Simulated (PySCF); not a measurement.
# C₇H₅F₂O−: a tour of settings, part 2 of 2

PySCF 2.14.0. Atoms count from 0. The steps go on from the part before.

### Step 5. Spin-spin couplings: PBE0/def2-SVP

The job: settings as JSON, then the geometry in Å.

```
{"job": {"kind": "j", "xc": "PBE0", "basis": "def2-SVP", "grid": 3}, "charge": -1, "multiplicity": 1}
O      1.108902     2.045751    -0.752693
C      0.273283     1.172000    -0.412123
C     -1.141673     1.396163    -0.410439
C     -2.039100     0.433153    -0.036210
C     -1.621016    -0.833668     0.368447
C     -0.266642    -1.106236     0.386549
C      0.658883    -0.149680     0.012816
C      2.110379    -0.437910     0.031290
F      2.591665    -0.814117     1.272250
F      2.480985    -1.501174    -0.772098
H     -1.487648     2.374777    -0.721301
H     -3.102744     0.657861    -0.052522
H     -2.342485    -1.585753     0.662044
H      0.087866    -2.083657     0.697652
H      2.684931     0.440478    -0.295575
```

Level: PBE0/def2-SVP indirect spin-spin coupling, non-relativistic, gas phase.

The log of the run:

```text
coarse grid: 13960 points
cycle   1  E = -543.4015675187  dE =  1.697e+00  |g| = 1.076e+00  |ddm| = 4.797e+00
cycle   2  E = -542.7685177507  dE =  6.330e-01  |g| = 2.020e+00  |ddm| = 5.768e+00
cycle   3  E = -543.6020185109  dE = -8.335e-01  |g| = 3.875e-01  |ddm| = 4.931e+00
cycle   4  E = -543.6347727797  dE = -3.275e-02  |g| = 1.050e-01  |ddm| = 6.373e-01
cycle   5  E = -543.6366795371  dE = -1.907e-03  |g| = 4.285e-02  |ddm| = 1.627e-01
cycle   6  E = -543.6371348919  dE = -4.554e-04  |g| = 1.195e-02  |ddm| = 6.705e-02
cycle   7  E = -543.6371732693  dE = -3.838e-05  |g| = 3.801e-03  |ddm| = 1.853e-02
cycle   8  E = -543.6371763858  dE = -3.116e-06  |g| = 9.143e-04  |ddm| = 5.167e-03
final grid: 190472 points
cycle   9  E = -543.7200642025  dE = -1.901e-05  |g| = 1.231e-02  |ddm| = 4.066e-02
cycle  10  E = -543.7199894085  dE =  7.479e-05  |g| = 2.257e-02  |ddm| = 4.444e-02
cycle  11  E = -543.7200960002  dE = -1.066e-04  |g| = 2.551e-03  |ddm| = 3.317e-02
cycle  12  E = -543.7200973707  dE = -1.370e-06  |g| = 3.195e-04  |ddm| = 3.895e-03
cycle  13  E = -543.7200973850  dE = -1.434e-08  |g| = 1.368e-04  |ddm| = 4.244e-04
cycle  14  E = -543.7200973889  dE = -3.866e-09  |g| = 4.750e-05  |ddm| = 1.999e-04
cycle  15  E = -543.7200973895  dE = -5.746e-10  |g| = 1.620e-05  |ddm| = 7.593e-05
converged SCF energy = -543.7200973895

Indirect spin-spin couplings (Hz)
  i      j    bonds     total        FC       PSO       DSO        SD
  0 O    8 F    4     -5.313    -6.553     0.843     0.067     0.329
  0 O    9 F    4     -5.325    -6.568     0.850     0.067     0.326
  0 O   10 H    3     -0.169    -0.849     0.671     0.009         -
  0 O   11 H    4     -0.519    -0.545    -0.169     0.196         -
  0 O   12 H    5      1.413     1.277    -0.067     0.202         -
  0 O   13 H    4     -0.748    -0.861    -0.097     0.210         -
  0 O   14 H    4      1.163     1.228     0.250    -0.315         -
  1 C    8 F    3     10.259     9.956     1.218    -0.091    -0.823
  1 C    9 F    3     10.261     9.960     1.216    -0.090    -0.826
  1 C   10 H    2     -1.477    -0.620    -0.814    -0.043         -
  1 C   11 H    3      9.178     9.365     0.170    -0.357         -
  1 C   12 H    4     -1.199    -1.101     0.217    -0.315         -
  1 C   13 H    3      7.699     7.887     0.149    -0.336         -
  1 C   14 H    3      2.487     2.679    -0.534     0.342         -
  2 C    8 F    4      1.659     1.546     0.191    -0.190     0.112
  2 C    9 F    4      1.666     1.551     0.193    -0.189     0.112
  2 C   10 H    1    208.749   207.325     0.369     1.054         -
  2 C   11 H    2     -3.620    -2.239    -1.076    -0.304         -
  2 C   12 H    3      7.212     7.579     0.110    -0.477         -
  2 C   13 H    4     -2.693    -2.537     0.229    -0.384         -
  2 C   14 H    4     -0.513    -0.492     0.186    -0.207         -
  3 C    8 F    5      4.164     4.517     0.151    -0.172    -0.331
  3 C    9 F    5      4.171     4.525     0.151    -0.172    -0.332
  3 C   10 H    2     -2.883    -1.556    -1.015    -0.312         -
  3 C   11 H    1    203.101   201.882     0.246     0.973         -
  3 C   12 H    2     -1.052     0.034    -0.775    -0.311         -
  3 C   13 H    3     10.652    10.920     0.185    -0.453         -
  4 C    8 F    4     -3.433    -3.208    -0.198    -0.152     0.126
  4 C    9 F    4     -3.451    -3.226    -0.199    -0.152     0.126
  4 C   10 H    3      9.252     9.582     0.144    -0.474         -
  4 C   11 H    2     -1.998    -0.985    -0.729    -0.285         -
  4 C   12 H    1    211.814   209.940     0.874     1.001         -
  4 C   13 H    2     -2.844    -1.735    -0.856    -0.253         -
  4 C   14 H    4      0.737     0.825     0.223    -0.311         -
  5 C    8 F    3      7.896     9.572    -1.189     0.087    -0.573
  5 C    9 F    3      7.812     9.486    -1.186     0.086    -0.574
  5 C   10 H    4     -1.833    -1.701     0.262    -0.394         -
  5 C   11 H    3      9.562     9.846     0.177    -0.461         -
  5 C   12 H    2     -1.500    -0.295    -0.923    -0.282         -
  5 C   13 H    1    204.913   203.753     0.025     1.136         -
  5 C   14 H    3      4.109     4.185     0.310    -0.386         -
  6 C    8 F    2     39.986    39.462    -1.256     0.155     1.624
  6 C    9 F    2     40.066    39.540    -1.253     0.155     1.623
  6 C   10 H    3      4.435     4.440     0.364    -0.369         -
  6 C   11 H    4     -2.395    -2.213     0.152    -0.333         -
  6 C   12 H    3      7.633     7.996     0.026    -0.389         -
  6 C   13 H    2     -4.591    -3.361    -1.171    -0.059         -
  6 C   14 H    2      1.851     1.940    -0.298     0.209         -
  7 C    8 F    1   -333.112  -347.457     0.266     1.160    12.919
  7 C    9 F    1   -332.976  -347.357     0.290     1.160    12.931
  7 C   10 H    4      2.833     2.928     0.145    -0.239         -
  7 C   12 H    4      0.443     0.473     0.207    -0.236         -
  7 C   13 H    3      4.830     4.792    -0.215     0.252         -
  7 C   14 H    1    238.427   237.617    -0.770     1.580         -
  8 F    9 F    2    625.661   465.640    87.733    -0.145    72.433
  8 F   10 H    5      0.976     1.106     0.747    -0.960     0.084
  8 F   11 H    6     -1.870    -1.790     0.648    -0.880     0.151
  8 F   13 H    4     -1.967    -1.909    -0.810     0.804    -0.051
  8 F   14 H    2     75.817    78.263     1.256    -0.452    -3.250
  9 F   10 H    5      0.967     1.095     0.747    -0.960     0.084
  9 F   11 H    6     -1.877    -1.797     0.649    -0.880     0.152
  9 F   13 H    4     -2.049    -1.993    -0.805     0.799    -0.050
  9 F   14 H    2     75.836    78.290     1.253    -0.449    -3.257
 10 H   11 H    3      6.029     6.276     0.028    -0.275         -
 10 H   13 H    5     -0.189     0.423     1.150    -1.763         -
 10 H   14 H    5     -0.216     0.069     0.642    -0.927         -
 11 H   12 H    3      4.463     4.652     0.150    -0.338         -
 11 H   13 H    4      0.745     1.335     1.144    -1.735         -
 11 H   14 H    6     -0.374    -0.005     0.774    -1.143         -
 12 H   13 H    3      4.945     5.111     0.031    -0.198         -
 13 H   14 H    4     -0.871    -0.301     1.164    -1.734         -
```

It took 32 s on 1 thread of Arm Neoverse V2, shared host; peak memory 0.86 GiB.

The basis is not made for couplings: without tight functions at the nuclei these values are rough.

A choice of the couplings up to four bonds, sorted by the number of bonds, with means over like pairs; isotopes 13C, 19F, 1H, 17O:

| pair | bonds | J (Hz) | Fermi contact (Hz) | dihedral (°) |
| --- | --- | --- | --- | --- |
| C7–F8 | 1 | -333.0 | -347.4 | – |
| C7–H14 | 1 | 238.4 | 237.6 | – |
| C4–H12 | 1 | 211.8 | 209.9 | – |
| C2–H10 | 1 | 208.7 | 207.3 | – |
| C5–H13 | 1 | 204.9 | 203.8 | – |
| C3–H11 | 1 | 203.1 | 201.9 | – |
| F8–F9 | 2 | 625.7 | 465.6 | – |
| F8–H14 | 2 | 75.8 | 78.3 | – |
| C6–F8 | 2 | 40.0 | 39.5 | – |
| C6–H13 | 2 | -4.6 | -3.4 | – |
| C2–H11 | 2 | -3.6 | -2.2 | – |
| C3–H10 | 2 | -2.9 | -1.6 | – |
| C4–H13 | 2 | -2.8 | -1.7 | – |
| C4–H11 | 2 | -2.0 | -1.0 | – |
| C6–H14 | 2 | 1.9 | 1.9 | – |
| C3–H13 | 3 | 10.7 | 10.9 | 180 |
| C1–F8 | 3 | 10.3 | 10.0 | 121 |
| C5–H11 | 3 | 9.6 | 9.8 | -180 |
| C4–H10 | 3 | 9.3 | 9.6 | -180 |
| C1–H11 | 3 | 9.2 | 9.4 | 180 |
| C5–F8 | 3 | 7.9 | 9.5 | -59 |
| C1–H13 | 3 | 7.7 | 7.9 | -180 |
| C6–H12 | 3 | 7.6 | 8.0 | -180 |
| C2–H12 | 3 | 7.2 | 7.6 | 180 |
| O0–F8 | 4 | -5.3 | -6.6 | – |
| C4–F8 | 4 | -3.4 | -3.2 | – |
| C7–H10 | 4 | 2.8 | 2.9 | – |
| C2–H13 | 4 | -2.7 | -2.5 | – |
| C6–H11 | 4 | -2.4 | -2.2 | – |
| F8–H13 | 4 | -2.0 | -2.0 | – |
| C5–H10 | 4 | -1.8 | -1.7 | – |
| C2–F8 | 4 | 1.7 | 1.5 | – |
| C1–H12 | 4 | -1.2 | -1.1 | – |

The spin-dipole term was solved for some atoms only; pairs without it lack that part.

The response was solved for the nuclei of F, H alone, so couplings that need other nuclei can be missing.

Quadrupole couplings from the field gradients of the same density:

```
atom  isotope  eQq/h (MHz)     η
  O0      17O        8.266  0.63
```

Shifts (PBE0/pcSseg-1, unscaled) and these couplings together give the proton spectrum at 300 MHz below.

¹H NMR δ 7.70 (t, J = 75.8 Hz, 1H), 7.12 (dt, J = 4.9, 2.0 Hz, 1H), 6.70 (ddt, J = 6.0, 4.5, 1.9 Hz, 1H), 6.09 (dt, J = 6.0, 1.0 Hz, 1H), 5.39 (t, J = 4.7 Hz, 1H).

### Step 6. NMR shieldings: mPW1PW91/def2-SVPD

The job, as its differences from that of step 5:

```diff
@@ -1,2 +1,2 @@
-{"job": {"kind": "j", "xc": "PBE0", "basis": "def2-SVP", "grid": 3}, "charge": -1, "multiplicity": 1}
+{"job": {"kind": "nmr", "xc": "mPW1PW91", "basis": "def2-SVPD", "pop": false, "scf": {"guess": "huckel"}}, "charge": -1, "multiplicity": 1}
 O      1.108902     2.045751    -0.752693
```

With the program's defaults for keys left out, this is: GIAO mPW1PW91/def2-SVPD NMR shielding, non-relativistic, gas phase.

The log of the run:

```text
final grid: 139736 points
cycle   1  E = -533.0471350131  dE =  7.402e+00  |g| = 6.440e+00  |ddm| = 2.452e+01
cycle   2  E = -431.7042136094  dE =  1.013e+02  |g| = 1.522e+01  |ddm| = 7.380e+02
cycle   3  E = -537.5611132095  dE = -1.059e+02  |g| = 4.755e+00  |ddm| = 7.415e+02
cycle   4  E = -529.3149112362  dE =  8.246e+00  |g| = 5.565e+00  |ddm| = 1.048e+02
cycle   5  E = -544.1182167368  dE = -1.480e+01  |g| = 6.326e-01  |ddm| = 8.290e+01
cycle   6  E = -544.1496288884  dE = -3.141e-02  |g| = 5.461e-01  |ddm| = 4.746e+00
cycle   7  E = -544.2121432766  dE = -6.251e-02  |g| = 1.663e-01  |ddm| = 1.602e+00
cycle   8  E = -544.2172208839  dE = -5.078e-03  |g| = 4.765e-02  |ddm| = 3.859e-01
cycle   9  E = -544.2176459935  dE = -4.251e-04  |g| = 1.361e-02  |ddm| = 1.202e-01
cycle  10  E = -544.2176950918  dE = -4.910e-05  |g| = 3.681e-03  |ddm| = 6.162e-02
cycle  11  E = -544.2176977096  dE = -2.618e-06  |g| = 2.096e-03  |ddm| = 1.597e-02
cycle  12  E = -544.2176986826  dE = -9.730e-07  |g| = 4.671e-04  |ddm| = 6.509e-03
cycle  13  E = -544.2176987403  dE = -5.771e-08  |g| = 1.106e-04  |ddm| = 2.291e-03
cycle  14  E = -544.2176987429  dE = -2.582e-09  |g| = 3.618e-05  |ddm| = 3.660e-04
cycle  15  E = -544.2176987432  dE = -2.979e-10  |g| = 1.004e-05  |ddm| = 1.472e-04
converged SCF energy = -544.2176987432

GIAO shielding tensors (ppm)
atom      isotropic    diamagn.    paramagn.     s11        s22        s33       span
  0 O       59.880     375.602    -315.722   -171.068    -23.169    373.878    544.945
  1 C       24.934     267.851    -242.917    -34.843    -17.426    127.072    161.914
  2 C       76.131     281.967    -205.835      2.259     74.336    151.798    149.539
  3 C       69.003     321.236    -252.233    -38.748     70.757    174.999    213.747
  4 C       99.991     314.302    -214.312     15.785    104.608    179.579    163.794
  5 C       71.372     303.247    -231.875    -32.612     61.709    185.019    217.631
  6 C       75.161     300.960    -225.799     13.898     49.699    161.886    147.989
  7 C       76.822     235.847    -159.025     58.813     76.233     95.420     36.607
  8 F      321.404     465.836    -144.431    205.417    360.246    398.550    193.132
  9 F      321.272     465.825    -144.553    205.320    360.227    398.270    192.950
 10 H       25.772      33.877      -8.106     24.003     24.556     28.756      4.753
 11 H       25.095      25.950      -0.855     22.902     24.342     28.041      5.140
 12 H       26.426      22.593       3.833     23.608     27.037     28.633      5.026
 13 H       24.697      28.656      -3.959     22.335     22.368     29.388      7.052
 14 H       23.986      30.403      -6.417     21.017     22.702     28.238      7.221
```

Run time: 48 s. Hardware: 1 thread of Arm Neoverse V2, shared host; peak memory 1 GiB.

This run: δ C1 168.7, C3 124.6, C5 122.3, C6 118.5, H14 7.94, H13 7.23 ppm.

### Step 7. Side by side: NMR shifts

Shifts (ppm) of some atoms, chosen among heavy atoms and hydrogens apart, means over like atoms, with basis size and wall time:

| run | C1 | C3 | C5 | H14 | H11 | O0 | F8 | functions | time |
| --- | --- | --- | --- | --- | --- | --- | --- | --- | --- |
| PBE0/pcSseg-1 | 177.0 | 133.8 | 131.2 | 7.70 | 6.70 | 324.8 | -131.8 | 195 | 30 s |
| mPW1PW91/pcSseg-1 | 177.2 | 133.8 | 131.4 | 7.70 | 6.68 | 323.4 | -131.6 | 195 | 27 s |
| mPW1PW91/def2-SVPD | 168.7 | 124.6 | 122.3 | 7.94 | 6.83 | 277.7 | -121.6 | 249 | 48 s |

### Step 8. What came out

The summary covers parts 1 to 2.

| quantity | value |
| --- | --- |
| ¹³C shifts against TMS (PBE0/pcSseg-1) | 177.0, 133.8, 131.2, 124.7, 124.7, 123.6, 100.8 ppm |
| ¹H shifts against TMS (PBE0/pcSseg-1) | 7.70, 7.12, 6.70, 6.09, 5.39 ppm |
| ¹⁷O shifts against H2O (PBE0/pcSseg-1) | 324.8 ppm |
| ¹⁹F shifts against CFCl3 (PBE0/pcSseg-1, means over atoms taken as alike) | -131.8 ppm |
| lowest singlet (PBE0/def2-SVPD) | 3.94 eV (315 nm), f = 0.089 |
| lowest triplet | 2.96 eV |
| largest coupling of the table (PBE0/def2-SVP) | ²J(F,F) F8–F9, 625.7 Hz |
| range of the shift of O0 | 277.7 to 324.8 ppm |

What this shows: Single values in the summary come from the first run of each kind that ended normally (PBE0/pcSseg-1; PBE0/def2-SVPD; PBE0/def2-SVP), which need not be the best level. At PBE0/pcSseg-1: The largest span, 604 ppm, is at O0, where the paramagnetic term is -392 ppm. NICS(1)zz of -16 ppm above the planar ring from C1 marks a diatropic (aromatic) ring current. The lowest singlet, at 3.94 eV, is HOMO→LUMO 0.97 and is bright. The lowest triplet lies 0.99 eV below the lowest singlet (triplets in Tamm-Dancoff, singlets in full TDDFT). The lowest singlet lies above −ε(HOMO); no detachment energy was computed, so the anion's states may not be bound. In the run at PBE0/def2-SVP, the largest coupling of the table is F8–F9, 625.7 Hz, of which the Fermi-contact term gives 465.6 Hz. Couplings across rotatable bonds belong to this one conformer; where others are populated, the observed values are averages. Density functionals describe couplings to fluorine poorly, F–F couplings above all, so those rows are rough. Across the 3 runs the shift of O0 moves most, between 277.7 (mPW1PW91/def2-SVPD) and 324.8 ppm (PBE0/pcSseg-1). Couplings from bases without tight functions are rough.
